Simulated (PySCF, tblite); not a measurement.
# C4H12BGeN: geometry, infrared bands and NMR shifts

What infrared bands and NMR shifts should C4H12BGeN (`C#[N+][B@@H-](C)[C@H](C)[GeH3]`) show?

The runs use tblite 0.8.0 and PySCF 2.14.0, with density-fitted response routines of our own; the level of theory stands in each step. All values are computed, except where a source is named. Atoms count from 0, in the outputs and in this text.

## 1. Starting geometry

19 atoms, charge 0, multiplicity 1; geometry from: force field or distance geometry start.

Bonds of the start (Å): C0–N1 1.15, N1–B2 1.50, B2–C3 1.61, B2–C4 1.62, C4–C5 1.52, C4–Ge6 1.97, C0–H7 1.06, B2–H8 1.19, C3–H9 1.10, C3–H10 1.12, C3–H11 1.11, C4–H12 1.11, C5–H13 1.12, C5–H14 1.12, C5–H15 1.12, Ge6–H16 1.55, Ge6–H17 1.55, Ge6–H18 1.54.

## 2. Relaxing the molecule with GFN2-xTB

The job: settings as JSON, then the geometry in Å.

```
{"job": {"kind": "relax", "xc": "GFN2-xTB", "basis": "xTB"}, "charge": 0, "multiplicity": 1}
C     -1.342000     2.198900    -0.829100
N     -1.209300     1.156100    -0.374200
B     -1.009200    -0.204100     0.238000
C     -1.552200    -1.315100    -0.794600
C      0.536200    -0.446500     0.643900
C      0.965000     0.478300     1.773600
Ge     1.737000    -0.200800    -0.898400
H     -1.477400     3.166700    -1.248100
H     -1.676300    -0.270900     1.225500
H     -1.129900    -1.162500    -1.793800
H     -1.270600    -2.335500    -0.428300
H     -2.661700    -1.269200    -0.850700
H      0.641300    -1.492800     0.994600
H      2.023400     0.255600     2.062400
H      0.902400     1.553300     1.469700
H      0.325100     0.321900     2.681400
H      1.592300     1.237500    -1.450600
H      3.198100    -0.430100    -0.433700
H      1.397900    -1.231700    -1.995100
```

Run with:

```
$ OMP_NUM_THREADS=1 python probes_run.py task.json out
```

One launch serves the whole session: the jobs run in the order shown.

Standard output:

```text
step      E/eV     max force
  0    -562.77873    1.430
  1    -562.85294    2.899
  2    -562.90567    1.292
  3    -562.95849    0.441
  4    -562.99167    0.567
  5    -563.02036    0.556
  6    -563.03293    0.337
  7    -563.04308    0.231
  8    -563.05063    0.237
  9    -563.05676    0.189
 10    -563.06039    0.117
 11    -563.06312    0.121
 12    -563.06565    0.150
 13    -563.06778    0.108
 14    -563.06907    0.070
 15    -563.06985    0.065
 16    -563.07056    0.092
 17    -563.07130    0.074
 18    -563.07189    0.056
 19    -563.07234    0.048
 20    -563.07282    0.081
 21    -563.07360    0.112
 22    -563.07472    0.119
 23    -563.07593    0.110
 24    -563.07677    0.060
 25    -563.07724    0.054
 26    -563.07764    0.049
 27    -563.07806    0.065
 28    -563.07841    0.052
 29    -563.07865    0.031
 30    -563.07883    0.031
 31    -563.07901    0.046
 32    -563.07920    0.055
 33    -563.07937    0.039
 34    -563.07949    0.027
 35    -563.07958    0.026
 36    -563.07970    0.037
 37    -563.07988    0.049
 38    -563.08010    0.044
 39    -563.08031    0.035
 40    -563.08047    0.027
 41    -563.08062    0.041
 42    -563.08076    0.044
 43    -563.08088    0.026
 44    -563.08096    0.019
 45    -563.08101    0.015
 46    -563.08105    0.020
 47    -563.08110    0.017
 48    -563.08114    0.016
 49    -563.08118    0.016
 50    -563.08121    0.013
 51    -563.08124    0.013
 52    -563.08127    0.012
 53    -563.08130    0.012
 54    -563.08132    0.012
 55    -563.08136    0.017
 56    -563.08140    0.017
 57    -563.08145    0.017
 58    -563.08151    0.017
 59    -563.08158    0.020
 60    -563.08165    0.021
 61    -563.08174    0.024
 62    -563.08183    0.029
 63    -563.08192    0.026
 64    -563.08200    0.027
 65    -563.08207    0.020
 66    -563.08212    0.019
 67    -563.08215    0.017
 68    -563.08219    0.014
 69    -563.08221    0.012
 70    -563.08224    0.012
 71    -563.08226    0.014
 72    -563.08228    0.012
 73    -563.08230    0.010
 74    -563.08232    0.010
```

Along the way: (not every step is listed)

```csv
step,energy from step 0 (eV),largest force (eV/Å)
0,0.0000,1.4297
1,-0.0742,2.8990
2,-0.1269,1.2923
3,-0.1798,0.4411
4,-0.2129,0.5671
5,-0.2416,0.5557
6,-0.2542,0.3369
7,-0.2644,0.2306
8,-0.2719,0.2372
14,-0.2903,0.0696
20,-0.2941,0.0809
26,-0.2989,0.0491
32,-0.3005,0.0549
38,-0.3014,0.0444
44,-0.3022,0.0194
50,-0.3025,0.0132
56,-0.3027,0.0175
62,-0.3031,0.0289
68,-0.3035,0.0140
69,-0.3035,0.0118
70,-0.3035,0.0124
71,-0.3035,0.0136
72,-0.3035,0.0116
73,-0.3036,0.0103
74,-0.3036,0.0099
```

Distances of close pairs at the start and the end, largest changes first:

```csv
bond,before (Å),after (Å),change (Å)
N1–B2,1.505,1.451,-0.054
Ge6–H17,1.550,1.504,-0.046
Ge6–H18,1.543,1.500,-0.043
Ge6–H16,1.547,1.510,-0.038
B2–C4,1.616,1.652,+0.036
C3–H10,1.120,1.087,-0.033
C5–H15,1.122,1.089,-0.033
C5–H14,1.119,1.091,-0.028
```

The next job starts from the end point, and lists it.

## 3. Infrared spectrum with GFN2-xTB

The job: settings as JSON, then the geometry in Å.

```
{"job": {"kind": "ir", "xc": "GFN2-xTB", "basis": "xTB"}, "charge": 0, "multiplicity": 1}
C     -1.293991     2.097078    -0.745661
N     -1.257645     1.069451    -0.234663
B     -1.092726    -0.257876     0.327087
C     -1.603576    -1.299201    -0.824819
C      0.517538    -0.415784     0.658859
C      0.982358     0.518285     1.774160
Ge     1.724037    -0.214514    -0.899069
H     -1.342692     3.041118    -1.208797
H     -1.756399    -0.292118     1.316385
H     -1.056939    -1.165312    -1.757847
H     -1.445342    -2.322137    -0.493952
H     -2.663747    -1.185119    -1.041087
H      0.649002    -1.444943     1.007506
H      2.029398     0.341990     2.028111
H      0.885185     1.561990     1.473426
H      0.386273     0.370651     2.673541
H      1.613342     1.134486    -1.568190
H      3.170001    -0.308804    -0.494976
H      1.546119    -1.219990    -1.997476
```

Standard output:

```text
mode    cm-1     km/mol
  1      29.4      2.84
  2      82.8      6.68
  3     105.5      3.46
  4     125.1      2.62
  5     156.1      3.57
  6     178.0      1.79
  7     210.4      0.23
  8     238.2      3.59
  9     247.8      1.09
 10     325.1      4.79
 11     422.9     16.06
 12     429.6      3.64
 13     480.0     20.62
 14     513.2     70.19
 15     572.6     69.92
 16     608.9     27.33
 17     617.3     33.86
 18     735.0     10.74
 19     791.7    260.59
 20     805.2    263.50
 21     869.9     83.74
 22     874.4     54.67
 23     883.4    123.09
 24     919.3      9.73
 25     937.0     13.00
 26     974.2     10.94
 27    1015.2     31.16
 28    1046.5     17.59
 29    1069.6      0.17
 30    1083.6      9.50
 31    1160.3      2.36
 32    1264.5      9.64
 33    1373.0      4.59
 34    1415.2      0.34
 35    1503.7      1.47
 36    1507.8      1.61
 37    1509.8      0.92
 38    1515.1      0.65
 39    1897.3    229.27
 40    1988.5    500.15
 41    2026.6    518.17
 42    2222.9    284.70
 43    2433.8    161.62
 44    2912.0     49.89
 45    2968.8     56.12
 46    2988.9     43.47
 47    2996.8     59.30
 48    3010.8     53.37
 49    3021.4     62.10
 50    3040.0     38.32
 51    3344.3    157.23
```

The strongest bands and the atoms that carry them (share of the mass-weighted mode):

```csv
cm⁻¹,km/mol,atoms
792,260.6,"H16 20 %, H18 20 %, H17 17 %"
805,263.5,"H18 15 %, H10 14 %, H16 12 %, B2 12 %"
1897,229.3,"H16 61 %, H17 23 %, H18 15 %"
1988,500.1,"H17 57 %, H16 34 %"
2027,518.2,"H18 76 %, H17 20 %"
2223,284.7,"N1 50 %, C0 39 %, H7 10 %"
2434,161.6,H8 93 %
3344,157.2,"H7 86 %, C0 14 %"
```

## 4. Nuclear shieldings: PBE0/pcSseg-1

The job, as its differences from that of step 3:

```diff
@@ -1,2 +1,2 @@
-{"job": {"kind": "ir", "xc": "GFN2-xTB", "basis": "xTB"}, "charge": 0, "multiplicity": 1}
+{"job": {"kind": "nmr", "xc": "PBE0", "basis": "pcSseg-1"}, "charge": 0, "multiplicity": 1}
 C     -1.293991     2.097078    -0.745661
```

Level: GIAO PBE0/pcSseg-1 NMR shielding, non-relativistic, gas phase.

Standard output:

```text
coarse grid: 68104 points
cycle   1  E = -2315.2398247709  dE =  1.932e-02  |g| = 1.034e+00  |ddm| = 3.821e+00
cycle   2  E = -2314.7975260211  dE =  4.423e-01  |g| = 1.622e+00  |ddm| = 1.946e+00
cycle   3  E = -2315.3534105634  dE = -5.559e-01  |g| = 4.301e-01  |ddm| = 1.559e+00
cycle   4  E = -2315.3925045164  dE = -3.909e-02  |g| = 1.414e-01  |ddm| = 3.441e-01
cycle   5  E = -2315.3953664844  dE = -2.862e-03  |g| = 6.039e-02  |ddm| = 1.120e-01
cycle   6  E = -2315.3962169464  dE = -8.505e-04  |g| = 9.856e-03  |ddm| = 5.002e-02
cycle   7  E = -2315.3962341820  dE = -1.724e-05  |g| = 3.132e-03  |ddm| = 9.966e-03
cycle   8  E = -2315.3962366198  dE = -2.438e-06  |g| = 6.839e-04  |ddm| = 3.404e-03
final grid: 144536 points
cycle   9  E = -2315.3961869477  dE =  3.785e-08  |g| = 1.085e-03  |ddm| = 3.251e-03
cycle  10  E = -2315.3961863978  dE =  5.499e-07  |g| = 1.930e-03  |ddm| = 2.115e-03
cycle  11  E = -2315.3961871865  dE = -7.887e-07  |g| = 3.689e-04  |ddm| = 1.277e-03
cycle  12  E = -2315.3961872149  dE = -2.831e-08  |g| = 2.811e-05  |ddm| = 2.391e-04
cycle  13  E = -2315.3961872151  dE = -2.010e-10  |g| = 1.121e-05  |ddm| = 4.310e-05
converged SCF energy = -2315.3961872151

GIAO shielding tensors (ppm)
atom      isotropic    diamagn.    paramagn.     s11        s22        s33       span
  0 C       76.851     264.859    -188.007      3.518      5.737    221.298    217.781
  1 N       21.123     327.627    -306.504   -153.105   -142.087    358.562    511.667
  2 B      130.109     187.518     -57.408    120.815    132.590    136.923     16.108
  3 C      175.414     249.069     -73.655    164.708    174.049    187.484     22.776
  4 C      168.099     250.043     -81.944    158.541    165.173    180.583     22.042
  5 C      166.875     246.566     -79.691    147.174    164.306    189.144     41.970
  6 Ge    1583.540    2757.257   -1173.717   1483.728   1539.851   1727.040    243.312
  7 H       27.560      30.483      -2.923     22.813     23.719     36.148     13.336
  8 H       29.549      29.380       0.169     27.568     28.000     33.079      5.511
  9 H       31.798      32.081      -0.284     26.929     33.046     35.418      8.488
 10 H       31.565      30.519       1.046     27.028     29.214     38.453     11.426
 11 H       31.434      29.248       2.186     27.212     28.257     38.832     11.621
 12 H       30.770      32.866      -2.097     27.001     28.367     36.941      9.940
 13 H       30.261      29.892       0.369     24.318     28.736     37.729     13.411
 14 H       30.771      31.547      -0.776     26.881     29.455     35.977      9.096
 15 H       30.277      29.601       0.677     25.307     27.228     38.297     12.991
 16 H       28.603      31.828      -3.225     22.052     24.916     38.841     16.789
 17 H       28.522      30.489      -1.967     21.852     23.071     40.644     18.792
 18 H       28.090      30.727      -2.637     20.593     23.742     39.935     19.341
```

Wall time 39 s (1 thread of Arm Neoverse V2, shared host); peak memory 0.85 GiB.

Shifts follow as δ = σ(reference) − σ, with reference shieldings (ppm) from runs at the same level and on the same kind of geometry: 1H TMS 31.72, 13C TMS 186.9, 15N NH3 267.7, 11B BF3·OEt2 100.1, 73Ge GeMe4 1331. The references are single molecules in the gas phase, so shifts against H2O, NH3, PH3, H3PO4 or CFCl3 are not on the usual liquid scales and can be off by tens of ppm. Atoms listed in one row are averaged.

```csv
atoms,environment,σ (ppm),δ (ppm)
C0,nitrilium-type carbon,76.9,110.1
C5,methyl carbon,166.9,20.1
C4,sp3 CH bonded to B and Ge,168.1,18.8
C3,methyl carbon bonded to B,175.4,11.5
H7,hydrogen on a nitrilium-type carbon,27.56,4.16
"H16, H17, H18",hydrogen on a germanium bonded to C,28.41,3.31
H8,"hydrogen on a boron bonded to 2 C, N",29.55,2.17
"H13, H14, H15",hydrogen on a methyl carbon,30.44,1.28
H12,hydrogen on an sp3 CH bonded to B and Ge,30.77,0.95
"H9, H10, H11",hydrogen on a methyl carbon bonded to B,31.60,0.12
N1,donor nitrogen of a Lewis adduct,21.1,246.6
B2,"boron bonded to 2 C, N, H",130.1,-30.0
Ge6,"germanium bonded to C, 3 H",1584,-253
```

The run also stored atomic charges by several schemes (e):

```csv
atoms,Mulliken,IAO,Hirshfeld,ESP fit
C0,0.18,0.04,0.15,-0.04
N1,-0.18,0.09,0.04,0.01
B2,0.29,-0.09,0.01,0.29
C3,-0.47,-0.53,-0.20,-0.57
C4,-0.69,-0.41,-0.15,0.08
C5,-0.21,-0.40,-0.13,-0.52
Ge6,0.21,0.43,0.27,0.14
```

Mayer bond orders: C0–N1 2.63, N1–B2 0.66, B2–C3 0.96, B2–C4 0.82, C4–C5 1.02, C4–Ge6 0.95.

## 5. Summary of results

```
                                                              quantity                                   value
                             strongest single infrared mode (GFN2-xTB)                   2027 cm⁻¹, 518 km/mol
                                          zero-point energy (GFN2-xTB)                           90.7 kcal/mol
                                13C shifts against TMS (PBE0/pcSseg-1)             110.1, 20.1, 18.8, 11.5 ppm
1H shifts against TMS (PBE0/pcSseg-1, means over atoms taken as alike)  4.16, 3.31, 2.17, 1.28, 0.95, 0.12 ppm
                                15N shifts against NH3 (PBE0/pcSseg-1)                               246.6 ppm
                           11B shifts against BF3·OEt2 (PBE0/pcSseg-1)                               -30.0 ppm
                             73Ge shifts against GeMe4 (PBE0/pcSseg-1)                                -253 ppm
```

In words: The optimisation took 74 steps and gained 0.304 eV; among the close pairs (by a distance rule), N1–B2 changed most, from 1.505 to 1.451 Å. All 51 modes are real, so the xTB geometry is a minimum. The strongest single mode, at 2027 cm⁻¹, moves mainly H18. GFN2-xTB is a fitted tight-binding method: band positions and strengths are rough. Its intensities can rank the bands wrongly. At PBE0/pcSseg-1: Shielding is most anisotropic at N1 (span 512 ppm, paramagnetic term -307 ppm). Spin-orbit coupling is left out, which matters for shieldings and couplings at and beside the heavy atoms.
